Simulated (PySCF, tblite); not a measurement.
**C4H7GeNS2: geometry, infrared bands and NMR shifts**

What infrared bands and NMR shifts should C4H7GeNS2 (`[GeH3][S]Cc1nccs1`) show?

Computed with tblite 0.8.0 and PySCF 2.14.0, with density-fitted response routines of our own, on a single molecule in the gas phase. Atoms count from 0, in the outputs and in this text.

## (1) The starting structure

15 atoms, charge 0, multiplicity 1; geometry from: force field or distance geometry start.

Bonds of the start (Å): Ge0–S1 2.22, S1–C2 1.80, C2–C3 1.49, C3–N4 1.31, N4–C5 1.31, C5–C6 1.36, C6–S7 1.83, S7–C3 1.85, Ge0–H8 1.56, Ge0–H9 1.55, Ge0–H10 1.54, C2–H11 1.09, C2–H12 1.13, C5–H13 1.11, C6–H14 1.09.

## (2) Relaxing the molecule with GFN2-xTB

What the job is given:

```
{"job": {"kind": "relax", "xc": "GFN2-xTB", "basis": "xTB"}, "charge": 0, "multiplicity": 1}
Ge     2.804600     0.341500     0.566300
S      1.871300    -0.018600    -1.417700
C      0.414500    -1.075400    -1.327400
C     -0.720500    -0.414300    -0.622500
N     -1.056600    -0.428000     0.646700
C     -2.109200     0.223200     1.065900
C     -2.838200     0.915400     0.143000
S     -1.991000     0.636100    -1.457800
H      1.999700     1.450300     1.304700
H      4.274800     0.811800     0.467500
H      2.785600    -0.890700     1.497200
H      0.627900    -2.090200    -0.981100
H      0.066800    -1.186000    -2.393600
H     -2.398700     0.226600     2.137400
H     -3.735400     1.506400     0.349500
```

Launch:

```console
$ OMP_NUM_THREADS=1 python probes_run.py task.json out
```

One launch serves the whole session: the jobs run in the order shown.

Standard output:

```text
step      E/eV     max force
  0    -638.22548    3.677
  1    -638.53699    2.100
  2    -638.68564    1.278
  3    -638.79396    0.789
  4    -638.83958    0.678
  5    -638.89477    0.629
  6    -638.92782    0.491
  7    -638.95166    0.318
  8    -638.96346    0.357
  9    -638.97478    0.272
 10    -638.98454    0.314
 11    -638.99271    0.201
 12    -638.99927    0.212
 13    -639.00630    0.222
 14    -639.01494    0.296
 15    -639.02337    0.287
 16    -639.02941    0.185
 17    -639.03407    0.167
 18    -639.03905    0.188
 19    -639.04516    0.251
 20    -639.05186    0.264
 21    -639.05778    0.214
 22    -639.06294    0.186
 23    -639.06883    0.224
 24    -639.07662    0.279
 25    -639.08607    0.282
 26    -639.09652    0.215
 27    -639.10739    0.242
 28    -639.11754    0.279
 29    -639.12543    0.255
 30    -639.13055    0.190
 31    -639.13420    0.152
 32    -639.13761    0.175
 33    -639.14111    0.192
 34    -639.14444    0.160
 35    -639.14724    0.139
 36    -639.14976    0.164
 37    -639.15268    0.145
 38    -639.15616    0.152
 39    -639.15986    0.175
 40    -639.16391    0.173
 41    -639.16922    0.170
 42    -639.17675    0.256
 43    -639.18658    0.319
 44    -639.19536    0.271
 45    -639.20167    0.206
 46    -639.20541    0.183
 47    -639.21108    0.154
 48    -639.21653    0.152
 49    -639.21999    0.127
 50    -639.22195    0.107
 51    -639.22363    0.104
 52    -639.22537    0.092
 53    -639.22660    0.079
 54    -639.22725    0.054
 55    -639.22780    0.065
 56    -639.22866    0.087
 57    -639.23001    0.115
 58    -639.23150    0.109
 59    -639.23247    0.065
 60    -639.23305    0.067
 61    -639.23364    0.073
 62    -639.23450    0.097
 63    -639.23580    0.112
 64    -639.23698    0.082
 65    -639.23794    0.076
 66    -639.23894    0.082
 67    -639.24023    0.088
 68    -639.24173    0.085
 69    -639.24307    0.088
 70    -639.24415    0.088
 71    -639.24515    0.093
 72    -639.24604    0.084
 73    -639.24665    0.047
 74    -639.24699    0.040
 75    -639.24724    0.040
 76    -639.24752    0.041
 77    -639.24794    0.045
 78    -639.24833    0.057
 79    -639.24859    0.049
 80    -639.24873    0.033
 81    -639.24886    0.026
 82    -639.24899    0.029
 83    -639.24912    0.030
 84    -639.24924    0.029
 85    -639.24936    0.027
 86    -639.24948    0.025
 87    -639.24957    0.025
 88    -639.24963    0.021
 89    -639.24969    0.020
 90    -639.24976    0.024
 91    -639.24986    0.033
 92    -639.24998    0.031
 93    -639.25007    0.022
 94    -639.25015    0.023
 95    -639.25024    0.025
 96    -639.25038    0.040
 97    -639.25062    0.052
 98    -639.25101    0.051
 99    -639.25148    0.050
100    -639.25188    0.041
101    -639.25213    0.040
102    -639.25229    0.036
103    -639.25241    0.027
104    -639.25253    0.024
105    -639.25268    0.026
106    -639.25276    0.026
107    -639.25291    0.028
108    -639.25303    0.026
109    -639.25312    0.021
110    -639.25320    0.023
111    -639.25330    0.023
112    -639.25343    0.025
113    -639.25359    0.026
114    -639.25374    0.030
115    -639.25385    0.026
116    -639.25392    0.020
117    -639.25396    0.011
118    -639.25398    0.020
119    -639.25400    0.011
120    -639.25402    0.008
```

Relaxation path: (not every step is listed)

```csv
step,energy from step 0 (eV),largest force (eV/Å)
0,0.0000,3.6767
1,-0.3115,2.1005
2,-0.4602,1.2783
3,-0.5685,0.7894
4,-0.6141,0.6783
5,-0.6693,0.6290
6,-0.7023,0.4909
7,-0.7262,0.3175
8,-0.7380,0.3568
18,-0.8136,0.1882
28,-0.8921,0.2787
38,-0.9307,0.1525
48,-0.9911,0.1522
58,-1.0060,0.1094
68,-1.0163,0.0851
78,-1.0229,0.0567
88,-1.0242,0.0209
98,-1.0255,0.0513
108,-1.0276,0.0262
115,-1.0284,0.0262
116,-1.0284,0.0200
117,-1.0285,0.0112
118,-1.0285,0.0197
119,-1.0285,0.0112
120,-1.0285,0.0076
```

Distances of close pairs at the start and the end, largest changes first:

```csv
bond,before (Å),after (Å),change (Å)
C6–S7,1.833,1.722,-0.111
C3–S7,1.848,1.739,-0.109
Ge0–H8,1.556,1.496,-0.060
Ge0–H10,1.544,1.495,-0.050
N4–C5,1.307,1.353,+0.046
C2–H12,1.127,1.088,-0.039
Ge0–H9,1.547,1.510,-0.037
C5–H13,1.110,1.074,-0.035
```

The end geometry stands in the next job.

## (3) Infrared spectrum with GFN2-xTB

What the job is given:

```
{"job": {"kind": "ir", "xc": "GFN2-xTB", "basis": "xTB"}, "charge": 0, "multiplicity": 1}
Ge     2.253434     0.255269     0.722106
S      1.948354     0.068552    -1.466194
C      0.428411    -0.958915    -1.512274
C     -0.635416    -0.342710    -0.700976
N     -0.463279     0.005360     0.529434
C     -1.575554     0.552409     1.071033
C     -2.639167     0.627570     0.232856
S     -2.228814    -0.009468    -1.313168
H      1.581140     1.442020     1.337259
H      3.741049     0.488438     0.832236
H      1.930408    -1.028897     1.415372
H      0.683233    -1.947303    -1.125156
H      0.141960    -1.037910    -2.559143
H     -1.549884     0.880904     2.093705
H     -3.620289     1.012670     0.420997
```

Standard output:

```text
mode    cm-1     km/mol
  1      31.7      1.02
  2      65.9      8.21
  3     103.3      3.58
  4     164.9      4.09
  5     262.8      2.88
  6     292.0      0.96
  7     314.2      3.27
  8     384.1     30.14
  9     467.4      1.96
 10     492.7     66.83
 11     540.8     67.32
 12     562.4     10.04
 13     596.6     11.83
 14     701.1      4.83
 15     711.6      2.29
 16     742.4    448.91
 17     755.8      6.46
 18     768.6     21.96
 19     815.0    172.26
 20     829.8      2.48
 21     870.2      6.49
 22     874.8     40.13
 23     885.4     89.32
 24    1047.7     31.84
 25    1066.9     32.64
 26    1138.2     39.87
 27    1170.3     35.22
 28    1222.0     22.81
 29    1310.0     34.24
 30    1421.4      4.61
 31    1465.6      5.09
 32    1547.5     61.95
 33    1918.5    172.62
 34    1998.1    380.47
 35    2045.9    419.26
 36    2948.6      3.16
 37    3017.4      3.32
 38    3140.4      4.55
 39    3177.5      2.95
```

The strongest bands and the atoms that carry them (share of the mass-weighted mode):

```csv
cm⁻¹,km/mol,atoms
493,66.8,"H10 38 %, H8 37 %, H9 15 %"
541,67.3,"H9 46 %, H8 26 %, H10 18 %"
742,448.9,"H10 36 %, H8 32 %, H9 29 %"
815,172.3,"H10 52 %, H8 25 %, H9 19 %"
885,89.3,"H9 31 %, H8 26 %, C2 12 %"
1918,172.6,"H9 71 %, H10 15 %, H8 14 %"
1998,380.5,"H8 52 %, H9 27 %, H10 20 %"
2046,419.3,"H10 64 %, H8 33 %"
```

## (4) Nuclear shieldings: PBE0/pcSseg-1

Same as in step 3 but for these lines:

```diff
@@ -1,2 +1,2 @@
-{"job": {"kind": "ir", "xc": "GFN2-xTB", "basis": "xTB"}, "charge": 0, "multiplicity": 1}
+{"job": {"kind": "nmr", "xc": "PBE0", "basis": "pcSseg-1"}, "charge": 0, "multiplicity": 1}
 Ge     2.253434     0.255269     0.722106
```

Method: GIAO PBE0/pcSseg-1 NMR shielding, non-relativistic, gas phase.

Standard output:

```text
coarse grid: 63192 points
cycle   1  E = -3083.6389529168  dE =  6.998e-01  |g| = 8.981e-01  |ddm| = 3.995e+00
cycle   2  E = -3083.5843246166  dE =  5.463e-02  |g| = 9.860e-01  |ddm| = 1.224e+00
cycle   3  E = -3083.6949869477  dE = -1.107e-01  |g| = 2.287e-01  |ddm| = 8.833e-01
cycle   4  E = -3083.7059705962  dE = -1.098e-02  |g| = 8.555e-02  |ddm| = 2.748e-01
cycle   5  E = -3083.7073992944  dE = -1.429e-03  |g| = 1.172e-02  |ddm| = 9.225e-02
cycle   6  E = -3083.7074279913  dE = -2.870e-05  |g| = 6.251e-03  |ddm| = 2.010e-02
cycle   7  E = -3083.7074374864  dE = -9.495e-06  |g| = 1.882e-03  |ddm| = 7.701e-03
final grid: 129960 points
cycle   8  E = -3083.7074060411  dE =  2.241e-06  |g| = 3.464e-03  |ddm| = 5.874e-03
cycle   9  E = -3083.7073963392  dE =  9.702e-06  |g| = 6.891e-03  |ddm| = 1.054e-02
cycle  10  E = -3083.7074093417  dE = -1.300e-05  |g| = 3.885e-04  |ddm| = 7.002e-03
cycle  11  E = -3083.7074093845  dE = -4.277e-08  |g| = 7.925e-05  |ddm| = 5.507e-04
cycle  12  E = -3083.7074093854  dE = -9.154e-10  |g| = 2.314e-05  |ddm| = 7.670e-05
converged SCF energy = -3083.7074093854

GIAO shielding tensors (ppm)
atom      isotropic    diamagn.    paramagn.     s11        s22        s33       span
  0 Ge    1493.079    2754.230   -1261.152   1360.856   1487.869   1630.511    269.655
  1 S      607.974    1055.813    -447.840    387.793    548.759    887.369    499.576
  2 C      153.361     246.544     -93.183    137.634    155.591    166.857     29.223
  3 C       10.807     260.997    -250.189    -50.012     -8.619     91.053    141.065
  4 N      -80.590     330.736    -411.326   -352.312   -100.642    211.184    563.495
  5 C       42.533     249.426    -206.893    -36.838     47.567    116.870    153.708
  6 C       60.888     265.107    -204.219    -20.146     66.215    136.596    156.742
  7 S      239.012    1057.412    -818.400     37.740    303.921    375.376    337.635
  8 H       26.767      29.295      -2.529     18.730     23.647     37.923     19.194
  9 H       27.208      27.953      -0.745     19.486     22.125     40.014     20.528
 10 H       26.487      28.945      -2.458     20.781     22.422     36.258     15.477
 11 H       27.350      29.060      -1.709     21.962     26.544     33.546     11.584
 12 H       28.200      29.330      -1.131     21.578     27.890     35.132     13.554
 13 H       23.923      30.850      -6.927     19.885     24.666     27.217      7.331
 14 H       24.814      30.760      -5.946     21.738     24.720     27.984      6.245
```

Wall time 51 s (1 thread of Arm Neoverse V1, shared host); peak memory 1.1 GiB.

Shifts follow as δ = σ(reference) − σ, with reference shieldings (ppm) from runs at the same level and on the same kind of geometry: ¹H TMS 31.72, ¹³C TMS 186.9, ¹⁵N NH3 267.7, ³³S CS2 504, ⁷³Ge GeMe4 1331. The references are single molecules in the gas phase, so shifts against H2O, NH3, PH3, H3PO4 or CFCl3 are not on the usual liquid scales and can be off by tens of ppm. Atoms listed in one row are averaged.

```csv
atoms,environment,σ (ppm),δ (ppm)
C3,substituted aromatic carbon next to a ring nitrogen,10.8,176.1
C5,aromatic CH next to a ring nitrogen,42.5,144.4
C6,aromatic CH next to the ring sulfur,60.9,126.0
C2,"sp3 CH2 bonded to S, on an aromatic ring",153.4,33.6
H13,hydrogen on an aromatic CH next to a ring nitrogen,23.92,7.79
H14,hydrogen on an aromatic CH next to the ring sulfur,24.81,6.90
"H8, H9, H10",hydrogen on a germanium bonded to S,26.82,4.90
"H11, H12","hydrogen on an sp3 CH2 bonded to S, on an aromatic ring",27.78,3.94
Ge0,"germanium bonded to S, 3 H",1493,-162
S7,aromatic ring sulfur,239,265
S1,"sulfur bonded to C, Ge",608,-104
N4,pyridine-type nitrogen of an azole,-80.6,348.3
```

The run also stored atomic charges by several schemes (e):

```csv
atoms,Mulliken,IAO,Hirshfeld,ESP fit
Ge0,0.23,0.45,0.26,0.28
S1,-0.20,-0.16,-0.11,-0.22
C2,-0.22,-0.35,-0.08,-0.50
C3,-0.04,0.00,0.05,0.27
N4,-0.47,-0.28,-0.13,-0.12
C5,0.23,-0.06,-0.01,-0.24
C6,-0.36,-0.34,-0.09,-0.19
S7,0.27,0.32,0.12,0.00
```

Mayer bond orders: Ge0–S1 0.95, S1–C2 1.01, C2–C3 0.98, C3–N4 1.60, N4–C5 1.28, C5–C6 1.55, C6–S7 1.19, S7–C3 1.13.

Ring of atoms C3, N4, C5, C6, S7: NICS(0) -12.6, NICS(1) -11.6, NICS(1)zz -26.4 ppm (means of both faces).

The fields below are evaluated on a grid from the run's orbitals.

Frontier orbitals at PBE0/pcSseg-1, with the share of their density that lies nearest to each atom:

```csv
orbital,energy (eV),lies on
HOMO,-6.77,S1 76 %
LUMO,-1.22,C3 27 %; S7 21 %; C6 15 %
```

ELF in a plane through or near 7 of the atoms.

Ten even steps from '0' (0.00) to '9' (1.00):
```
0000000000000000000000000000
0000000000000000000000000000
0000000000000000000000000000
0000000000000000000000000000
0000000001462000686100000000
0000353115996001999400000000
0005999524894001898200000000
0008999435150243535427971000
0007999276412887739659996000
0002565211221676325339995000
0000000256620378216656640000
0000002787653634861561000000
0000015897783785835174100000
0000015886452451366896200000
0000002542049991058884100000
0000000000039993013430000000
0000000000019981000000000000
0000000000000100000000000000
0000000000000000000000000000
0000000000000000000000000000
```
The map spans 12.7 Å across and 10.7 Å up, centred on the molecule. Atoms in the plane (x, y in Å): Ge0 (-2.2, 0.9), C2 (-0.6, -1.7), C3 (0.6, -0.8), C6 (2.7, 0.3), S7 (2.2, -1.3), H12 (-0.3, -2.7), H14 (3.7, 0.6).

On the surface of density 0.002 e/bohr³ the electrostatic potential runs from -1.03 V near S1 to 1.35 V near H14.

## (5) Outcome

| quantity | value |
| --- | --- |
| strongest single infrared mode (GFN2-xTB) | 742 cm⁻¹, 449 km/mol |
| zero-point energy (GFN2-xTB) | 59.9 kcal/mol |
| ¹³C shifts against TMS (PBE0/pcSseg-1) | 176.1, 144.4, 126.0, 33.6 ppm |
| ¹H shifts against TMS (PBE0/pcSseg-1, means over atoms taken as alike) | 7.79, 6.90, 4.90, 3.94 ppm |
| ⁷³Ge shifts against GeMe4 (PBE0/pcSseg-1) | -162 ppm |
| ³³S shifts against CS2 (PBE0/pcSseg-1) | 265, -104 ppm |
| ¹⁵N shifts against NH3 (PBE0/pcSseg-1) | 348.3 ppm |
| surface potential, least and greatest | -1.03 V and 1.35 V |

What this shows: The optimisation took 120 steps and gained 1.029 eV; among the close pairs (by a distance rule), C6–S7 changed most, from 1.833 to 1.722 Å. All 39 modes are real, so the xTB geometry is a minimum. The strongest single mode, at 742 cm⁻¹, has its largest shares on H10, H8 and H9 (the list is cut at 3 atoms). GFN2-xTB is a fitted tight-binding method: band positions and strengths are rough. Its intensities can rank the bands wrongly. At PBE0/pcSseg-1: The widest tensor belongs to N4: span 563 ppm, with a paramagnetic part of -411 ppm. NICS(1)zz of -26 ppm above the planar ring from C3 marks a diatropic (aromatic) ring current. By nearest atom (PBE0/pcSseg-1), the HOMO sits on S1 76 % and the LUMO on C3 27 %; S7 21 %. Spin-orbit coupling is left out, which matters for shieldings and couplings at and beside the heavy atoms.
